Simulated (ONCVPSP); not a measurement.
**Cadmium: generating and testing an ONCV potential**

Do these settings give a usable potential? It is generated, then checked for transferability, scattering, ghosts and hardness.

The numbers are computed with ONCVPSP 4.0.1.1 (patched build) (PBE, scalar-relativistic, spin-unpolarised reference atom).

### 1 Starting point

The settings as typed:

```
element                 : cadmium (Cd, Z = 48)
type                    : optimised norm-conserving Vanderbilt (ONCV)
frozen core             : [Ar] 3d10
valence charge          : 20
reference configuration : 4s2 4p6 4d10 5s2
partial waves           : 4s+5s: rc 1.40 bohr, ncon 3, nbas 7, qcut 9.1 1/bohr, 2 projectors; 4p: rc 1.10 bohr, ncon 5, nbas 8, qcut 6.4 1/bohr, 2 projectors, debl 3.9 Ha; 4d: rc 1.20 bohr, ncon 3, nbas 7, qcut 6.9 1/bohr, 3 projectors, debl 1.1 Ha; f scattering state at 0.03 Ha: rc 1.15 bohr, ncon 3, nbas 7, qcut 8.6 1/bohr, 2 projectors, debl 1.7 Ha
local potential         : polynomial inside 1.10 bohr (lpopt 4, dvloc0 0 Ha)
core correction         : Teter function, fcfact 4, rcfact 1.45
```

### 2 Generating the potential

File Cd.dat:

```
# ATOM AND REFERENCE CONFIGURATION
# atsym  z   nc   nv     iexc    psfile
  Cd 48.00    6    4        4      upf
#
#   n    l    f
    1    0    2.00
    2    0    2.00
    2    1    6.00
    3    0    2.00
    3    1    6.00
    3    2   10.00
    4    0    2.00
    4    1    6.00
    4    2   10.00
    5    0    2.00
#
# PSEUDOPOTENTIAL AND OPTIMIZATION
# lmax
    3
#
#   l,   rc,      ep,       ncon, nbas, qcut
    0    1.40    0.00    3    7    9.10
    1    1.10    0.00    5    8    6.40
    2    1.20    0.00    3    7    6.90
    3    1.15    0.03    3    7    8.60
#
# LOCAL POTENTIAL
# lloc, lpopt,  rc(5),   dvloc0
    4    4    1.10    0.00
#
# VANDERBILT-KLEINMAN-BYLANDER PROJECTORs
# l, nproj, debl
    0    2    3.20
    1    2    3.90
    2    3    1.10
    3    2    1.70
#
# MODEL CORE CHARGE
# icmod, fcfact, rcfact
    3    4.00    1.45
#
# LOG DERIVATIVE ANALYSIS
# epsh1, epsh2, depsh
   -5.00    5.00    0.04
#
# OUTPUT GRID
# rlmax, drl
    6.00    0.01
#
# TEST CONFIGURATIONS
# ncnf
    4
# nvcnf
#   n    l    f
    4
    4    0    2.00
    4    1    6.00
    4    2   10.00
    5    0    1.00
#
    4
    4    0    2.00
    4    1    6.00
    4    2   10.00
    5    0    0.00
#
    4
    4    0    2.00
    4    1    6.00
    4    2    9.00
    5    0    0.00
#
    4
    4    0    2.00
    4    1    6.00
    4    2    8.00
    5    0    0.00
#
```

Command:

```sh
$ oncvpsp.x < Cd.dat > Cd.out
```

What the program wrote to Cd.out (without the consistency checks and plot data):

```text
ONCVPSP  (Optimized Norm-Conservinng Vanderbilt PSeudopotential)
scalar-relativistic version 4.0.1.1, modified

#   n    l    f        energy (Ha)
    1    0    2.00    -9.7480415E+02
    2    0    2.00    -1.4472074E+02
    2    1    6.00    -1.2985396E+02
    3    0    2.00    -2.6972884E+01
    3    1    6.00    -2.2096279E+01
    3    2   10.00    -1.4465898E+01
    4    0    2.00    -3.8924178E+00
    4    1    6.00    -2.4610094E+00
    4    2   10.00    -4.3118281E-01
    5    0    2.00    -2.0799133E-01

Reference configufation results
  iterations    25
  all-electron total energy (Ha)   -5.59465379D+03

Begin loop to  construct optimized pseudo wave functions
and semi-local pseudopoentials for all angular momenta

Calculating optimized projector #   1

 for l=   0

    Fraction of norm inside rc  0.943423
    Optimizing pswf for qcut=   9.10 a_B^-1,  ecut=  41.36 Ha
    Residual kinetic energy error=  1.97D-06 Ha

    Energy error per electron        Cutoff
         Ha          eV             Ha
         0.01000     0.27211       22.72
         0.00100     0.02721       29.06
         0.00010     0.00272       34.05
         0.00001     0.00027       38.17

Calculating optimized projector #   2

 for l=   0

    Fraction of norm inside rc  0.046408
    Optimizing pswf for qcut=   9.10 a_B^-1,  ecut=  41.36 Ha
    Residual kinetic energy error=  9.46D-07 Ha

    Energy error per electron        Cutoff
         Ha          eV             Ha
         0.01000     0.27211       16.96
         0.00100     0.02721       26.05
         0.00010     0.00272       32.41
         0.00001     0.00027       37.09

   Wellstate for l =  1  n =  6
     eigenvalue =   1.4390
     asymptotic potential =   1.9390
     half-point radius =  3.6375

Calculating optimized projector #   1

 for l=   1

    Fraction of norm inside rc  0.697553
    Optimizing pswf for qcut=   6.39 a_B^-1,  ecut=  20.39 Ha
    Residual kinetic energy error=  3.33D-02 Ha

    Energy error per electron        Cutoff
         Ha          eV             Ha
         0.01000     0.27211       64.25
         0.00100     0.02721      143.81
         0.00010     0.00272      166.93
         0.00001     0.00027      184.31

Calculating optimized projector #   2

 for l=   1

    Fraction of norm inside rc  0.037955
    Optimizing pswf for qcut=   6.39 a_B^-1,  ecut=  20.39 Ha
    Residual kinetic energy error=  4.50D-03 Ha

    Energy error per electron        Cutoff
         Ha          eV             Ha
         0.01000     0.27211       13.78
         0.00100     0.02721       39.02
         0.00010     0.00272      121.71
         0.00001     0.00027      205.78

   Wellstate for l =  2  n =  5
     eigenvalue =   0.6688
     asymptotic potential =   1.1688
     half-point radius =  4.0000

   Wellstate for l =  2  n =  6
     eigenvalue =   1.7688
     asymptotic potential =   2.2688
     half-point radius =  4.0146

Calculating optimized projector #   1

 for l=   2

    Fraction of norm inside rc  0.520173
    Optimizing pswf for qcut=   6.91 a_B^-1,  ecut=  23.90 Ha
    Residual kinetic energy error=  1.43D-02 Ha

    Energy error per electron        Cutoff
         Ha          eV             Ha
         0.01000     0.27211       25.58
         0.00100     0.02721      112.56
         0.00010     0.00272      175.93

Calculating optimized projector #   2

 for l=   2

    Fraction of norm inside rc  0.079363
    Optimizing pswf for qcut=   6.91 a_B^-1,  ecut=  23.90 Ha
    Residual kinetic energy error=  3.97D-03 Ha

    Energy error per electron        Cutoff
         Ha          eV             Ha
         0.01000     0.27211       21.06
         0.00100     0.02721       28.80
         0.00010     0.00272      119.89
         0.00001     0.00027      231.00

Calculating optimized projector #   3

 for l=   2

    Fraction of norm inside rc  0.060007
    Optimizing pswf for qcut=   6.91 a_B^-1,  ecut=  23.90 Ha
    Residual kinetic energy error=  5.80D-03 Ha

    Energy error per electron        Cutoff
         Ha          eV             Ha
         0.01000     0.27211       22.08
         0.00100     0.02721       29.69
         0.00010     0.00272       78.92
         0.00001     0.00027      229.42

   Wellstate for l =  3  n =  4
     eigenvalue =   0.0300
     asymptotic potential =   0.5300
     half-point radius = 81.2910

   Wellstate for l =  3  n =  5
     eigenvalue =   1.7300
     asymptotic potential =   2.2300
     half-point radius =  3.9860

Calculating optimized projector #   1

 for l=   3

    Fraction of norm inside rc  0.000000
    Optimizing pswf for qcut=   8.59 a_B^-1,  ecut=  36.87 Ha
    Residual kinetic energy error=  3.41D-04 Ha

    Energy error per electron        Cutoff
         Ha          eV             Ha
         0.01000     0.27211        0.00
         0.00100     0.02721        0.08

Calculating optimized projector #   2

 for l=   3

    Fraction of norm inside rc  0.115373
    Optimizing pswf for qcut=   8.59 a_B^-1,  ecut=  36.87 Ha
    Residual kinetic energy error=  3.27D-02 Ha

    Energy error per electron        Cutoff
         Ha          eV             Ha
         0.01000     0.27211       62.38
         0.00100     0.02721      160.22
         0.00010     0.00272      329.55

Construct Vanderbilt / Kleinmman-Bylander projectors

B matrix Hermiticity error, ll=   0
   1   2    4.9478E-04

  Orthonormal projector coefficients  1.0784E+01  1.7049E+00

B matrix Hermiticity error, ll=   1
   1   2   -5.5418E-04

  Orthonormal projector coefficients  2.8920E+01  5.9659E+00

B matrix Hermiticity error, ll=   2
   1   2    1.2877E-04
   1   3   -2.5042E-04
   2   3    5.5946E-05

  Orthonormal projector coefficients -1.3991E+02 -1.2201E+01 -1.7321E+00

B matrix Hermiticity error, ll=   3
   1   2    2.0153E-08

  Orthonormal projector coefficients -4.4099E+01 -5.3756E+00

Model core correction analysis
  based on d2Exc/dn_idn_j

d2excae - all-electron derivatives

   -3.455550D-02   -3.101298D-02   -2.041366D-02   -1.749747D-03
   -3.101312D-02   -2.902370D-02   -2.086094D-02   -2.096004D-03
   -2.041388D-02   -2.086106D-02   -1.965508D-02   -6.657861D-03
   -1.749680D-03   -2.095791D-03   -6.656819D-03   -2.731925D-02

d2excps - pseudofunction derivatives with no core correction

   -4.314045D-02   -3.421188D-02   -2.122674D-02   -2.544766D-03
   -3.421314D-02   -3.156251D-02   -2.232313D-02   -2.375159D-03
   -2.122712D-02   -2.232327D-02   -2.073240D-02   -6.701668D-03
   -2.544767D-03   -2.374960D-03   -6.700628D-03   -2.738501D-02

rms 2nd derivative error    2.607769E-03

rmatch, rhocmatch    0.5916   28.2784

Teter function model core charge with specified parameters

d2excps - pseudofunction derivatives with core correction

   -3.022434D-02   -2.771526D-02   -1.891517D-02   -1.593659D-03
   -2.771526D-02   -2.739152D-02   -2.064789D-02   -1.918870D-03
   -1.891523D-02   -2.064796D-02   -1.999303D-02   -6.545271D-03
   -1.593577D-03   -1.918649D-03   -6.544228D-03   -2.731385D-02

rms 2nd derivative error    1.732179E-03

Pseudoatom total energy -167.871992

Diagnostic tests using Vanderbilt-Kleinman-Bylander pseudopotentials
  1 or more projectors used as specified by nproj input data

   l    rcore       rmatch      e in        delta e   norm test  slope test

   0   1.4000473   1.4425558  -3.8924178   0.0000137   1.0002403   1.0002295
   0   1.4000473   1.4425558  -0.2079913   0.0000083   1.0000646   1.0000443

   1   1.1021063   1.1355686  -2.4610094  -0.0000296   1.0002044   1.0002513
   1   1.1021063   1.1355686   1.4389906   0.0000665   1.0006016   1.0006016

   2   1.2055721   1.2421759  -0.4311828  -0.0002402   1.0001074   0.9996196
   2   1.2055721   1.2421759   0.6688172  -0.0003875   1.0002689   1.0002689
   2   1.2055721   1.2421759   1.7688172  -0.0002279   1.0003201   1.0003201

   3   1.1561317   1.1912344   0.0300000   0.0005943   1.0006762   1.0006762
   3   1.1561317   1.1912344   1.7300000  -0.0027877   1.0038227   1.0038227

 Testing for bound ghosts
   n   l    E NL Schr. Eq   E Basis Diag.   E Cutoff

   1   0       -3.892404       -3.892411     97.12
   2   0       -0.207983       -0.104917     97.12

   2   1       -2.461039       -2.460661    249.15

       2                      -11.586406    236.69  WARNING - GHOST(-)
   3   2       -0.431423       -0.421088    236.69

 Testing for highly-localized positive-energy ghosts
       l    <radius>/rc     E Basis Diag.   E Cutoff

       3        0.557545        2.302341    218.79  WARNING - GHOST(+)

Test configuration 0

   n   l     f        eae           eps        diff
   1   0  2.0000 -974.80415051
   2   0  2.0000 -144.72073712
   2   1  6.0000 -129.85395751
   3   0  2.0000  -26.97288408
   3   1  6.0000  -22.09627933
   3   2 10.0000  -14.46589821
   4   0  2.0000   -3.89241777   -3.89240405    1.37D-05
   4   1  6.0000   -2.46100938   -2.46103894   -2.96D-05
   4   2 10.0000   -0.43118281   -0.43142303   -2.40D-04
   5   0  2.0000   -0.20799133   -0.20798301    8.32D-06

    Total energies and differences
      AE_ref= -5.59465379D+03  AE_tst= -5.59465379D+03  dif=  0.00D+00
      PS_ref= -1.67871992D+02  PS_tst= -1.67871992D+02  dif= -1.14D-13
      PSP excitation error=  1.14D-13

Test configuration 1

   n   l     f        eae           eps        diff
   1   0  2.0000 -975.12921192
   2   0  2.0000 -145.04234602
   2   1  6.0000 -130.17575104
   3   0  2.0000  -27.29540877
   3   1  6.0000  -22.41879549
   3   2 10.0000  -14.78814194
   4   0  2.0000   -4.21716031   -4.21780763   -6.47D-04
   4   1  6.0000   -2.78634523   -2.78665480   -3.10D-04
   4   2 10.0000   -0.75373988   -0.75399899   -2.59D-04
   5   0  1.0000   -0.47988107   -0.47990896   -2.79D-05

    Total energies and differences
      AE_ref= -5.59465379D+03  AE_tst= -5.59431303D+03  dif=  3.41D-01
      PS_ref= -1.67871992D+02  PS_tst= -1.67531161D+02  dif=  3.41D-01
      PSP excitation error= -6.74D-05

Test configuration 2

   n   l     f        eae           eps        diff
   1   0  2.0000 -975.50170953
   2   0  2.0000 -145.40966469
   2   1  6.0000 -130.54335276
   3   0  2.0000  -27.66369488
   3   1  6.0000  -22.78706887
   3   2 10.0000  -15.15605816
   4   0  2.0000   -4.58725149   -4.58900737   -1.76D-03
   4   1  6.0000   -3.15675576   -3.15754878   -7.93D-04
   4   2 10.0000   -1.11878103   -1.11911005   -3.29D-04

    Total energies and differences
      AE_ref= -5.59465379D+03  AE_tst= -5.59368366D+03  dif=  9.70D-01
      PS_ref= -1.67871992D+02  PS_tst= -1.66901604D+02  dif=  9.70D-01
      PSP excitation error= -2.55D-04

Test configuration 3

   n   l     f        eae           eps        diff
   1   0  2.0000 -976.13628752
   2   0  2.0000 -146.04998470
   2   1  6.0000 -131.18339151
   3   0  2.0000  -28.29800250
   3   1  6.0000  -23.42139061
   3   2 10.0000  -15.79142292
   4   0  2.0000   -5.19779048   -5.19942752   -1.64D-03
   4   1  6.0000   -3.75834972   -3.75893927   -5.90D-04
   4   2  9.0000   -1.68395636   -1.68418526   -2.29D-04

    Total energies and differences
      AE_ref= -5.59465379D+03  AE_tst= -5.59228686D+03  dif=  2.37D+00
      PS_ref= -1.67871992D+02  PS_tst= -1.65504309D+02  dif=  2.37D+00
      PSP excitation error= -7.49D-04

Test configuration 4

   n   l     f        eae           eps        diff
   1   0  2.0000 -976.83974738
   2   0  2.0000 -146.76051454
   2   1  6.0000 -131.89369474
   3   0  2.0000  -28.99801171
   3   1  6.0000  -24.12142346
   3   2 10.0000  -16.49310068
   4   0  2.0000   -5.86109900   -5.86252066   -1.42D-03
   4   1  6.0000   -4.41043814   -4.41039237    4.58D-05
   4   2  8.0000   -2.29760897   -2.29717983    4.29D-04

    Total energies and differences
      AE_ref= -5.59465379D+03  AE_tst= -5.59030010D+03  dif=  4.35D+00
      PS_ref= -1.67871992D+02  PS_tst= -1.63517298D+02  dif=  4.35D+00
      PSP excitation error= -1.01D-03
```

Wall time 7.6 s (1 thread of Neoverse-N1, shared host).

Partial waves on a coarse radial grid (AE all-electron, PS pseudo):

```
r (bohr)    4d AE   4d PS
   0.070  -0.1281  0.0014
   0.140  -0.3770  0.0116
   0.210  -0.4809  0.0398
   0.280  -0.4066  0.0938
   0.350  -0.2189  0.1755
   0.420   0.0151  0.2806
   0.490   0.2486  0.4002
   0.560   0.4556  0.5256
   0.630   0.6252  0.6499
   0.700   0.7546  0.7660
   0.770   0.8461  0.8652
   0.840   0.9043  0.9371
   0.910   0.9351  0.9744
   0.980   0.9444  0.9771
   1.050   0.9371  0.9547
   1.120   0.9178  0.9221
   1.190   0.8900  0.8899
   1.260   0.8563  0.8562
   1.330   0.8189  0.8188
   1.400   0.7795  0.7794
   1.470   0.7393  0.7392
   1.540   0.6990  0.6989
   1.610   0.6594  0.6593
   1.680   0.6209  0.6208
   1.750   0.5837  0.5836
   1.820   0.5482  0.5480
```

Densities times 4π (e/bohr³); a dash where the program caps the true core:

```
r (bohr)  pseudo valence  true core  model core
   0.070           4.816          –       110.8
   0.210            8.43          –       93.49
   0.350           16.15          –       66.24
   0.490           23.75      97.14        38.9
   0.630           29.29      17.51       18.51
   0.770           30.08      2.935       6.861
   0.910            24.1     0.4847       1.841
   1.050           15.84    0.08053       0.302
   1.190           9.732     0.0136     0.01654
   1.330           5.984   0.002361   0.0007917
   1.470           3.718  0.0004197    0.002131
   1.610           2.368  7.586e-05   0.0003673
   1.750           1.557    1.4e-05   1.761e-05
```

### 3 Transferability, from the output's test configurations

The tests as a table, with energies relative to 4s2 4p6 4d10 5s2.

| valence configuration | charge | ΔE all-electron (eV) | error AE − PS (meV) |
| --- | --- | --- | --- |
| 4s2 4p6 4d10 5s1 | +1 | 9.273 | -1.8 |
| 4s2 4p6 4d10 5s0 | +2 | 26.399 | -6.9 |
| 4s2 4p6 4d9 5s0 | +3 | 64.408 | -20 |
| 4s2 4p6 4d8 5s0 | +4 | 118.470 | -27 |

### 4 Scattering by logarithmic derivatives

Taken from the files of the generation run. The phase is arctan(r·R′/R) of the radial function R, unwrapped, with energies in Ha. A pole is an energy at which the radial function vanishes at the test radius. The pseudo phase is shifted by a multiple of π to meet the all-electron one at the reference energy. Levels narrower than the energy grid can be missing from the poles. The last column is the largest difference on the grid between −0.5 and +0.5 Ha.

| channel | radius (bohr) | reference (Ha) | poles AE | poles PS | window around the reference with phases within 0.05 rad (Ha) | largest difference near zero (rad) |
| --- | --- | --- | --- | --- | --- | --- |
| s | 1.42 | -0.21 | -3.24 | -3.24 | the whole range | 0.000 |
| p | 1.12 | -2.46 | 1.00 | 1.00 | the whole range | 0.000 |
| d | 1.22 | -0.43 | 2.60 | 2.60 | the whole range | 0.000 |
| f | 1.17 | 0.03 | none | 2.13 | below 2.1 | 0.000 |

Phases (rad) along the scan:

```
E (Ha)    f AE    f PS    p AE    p PS
 -4.96   1.252   1.248   0.349   0.348
 -4.48   1.235   1.231  -0.006  -0.006
 -4.00   1.215   1.211  -0.403  -0.403
 -3.52   1.191   1.188  -0.740  -0.740
 -3.04   1.163   1.161  -0.979  -0.979
 -2.56   1.129   1.127  -1.142  -1.142
 -2.08   1.087   1.085  -1.256  -1.256
 -1.60   1.033   1.032  -1.339  -1.339
 -1.12   0.962   0.961  -1.402  -1.402
 -0.64   0.864   0.864  -1.452  -1.452
 -0.16   0.724   0.724  -1.493  -1.493
  0.32   0.515   0.515  -1.528  -1.528
  0.80   0.207   0.206  -1.559  -1.559
  1.28  -0.194  -0.196  -1.587  -1.587
  1.76  -0.591  -0.594  -1.612  -1.612
  2.24  -0.893  -4.013  -1.637  -1.637
  2.72  -1.097  -4.226  -1.660  -1.660
  3.20  -1.237  -4.364  -1.684  -1.684
  3.68  -1.337  -4.460  -1.708  -1.709
  4.16  -1.413  -4.530  -1.734  -1.734
  4.64  -1.474  -4.585  -1.762  -1.763
```

### 5 Convergence and ghost test

Read off the output, the cutoffs (Ha) at which the residual kinetic energy of the hardest occupied pseudo-wave falls to 1 and 0.1 mHa per electron: 144 Ha and 176 Ha.

The program's own ghost test: GHOST(-) flagged for d at -315.3 eV; GHOST(+) flagged for f at 62.6 eV.

Cutoff (Ha) at which the first wave of each channel reaches a given error (Ha per electron):

```
  error     s      p      d     f
1.0e-02  22.7   64.3   25.6   0.0
3.2e-03  26.2  125.2   46.5   0.0
1.0e-03  29.1  143.8  112.6   0.1
3.2e-04  31.9  157.0  131.1  52.5
```

### 6 Summary of results

```
                                                quantity                         value
  cutoffs for 1 and 0.1 mHa per electron, occupied waves             144 Ha and 176 Ha
                                            bound ghosts               d at -315.28 eV
                                          GHOST(+) flags                    f at 63 eV
                            largest test error (AE − PS)  -27 meV, for 4s2 4p6 4d8 5s0
largest phase difference near zero energy, channels read                     0.000 rad
 rms error of d²Exc/dn², without and with the model core             2.61 and 1.73 mHa
```

It has a bound ghost (d), a state that the atom doesn't have, and that rules the file out. By total energies transferability is fair: the largest error is 27 meV on 118.5 eV, for 4s2 4p6 4d8 5s0. That test lies far up in energy; among those under 40 eV, nearer to bonding, the largest error is 6.9 meV. By its cutoff, 144 Ha for the looser tolerance, it is very hard. At the looser tolerance the 4p wave is the slowest; 4d needs 113 Ha. Near zero energy the phases of the channels with partial waves agree within 0.001 rad. The program also flags highly localised states, GHOST(+) (f).
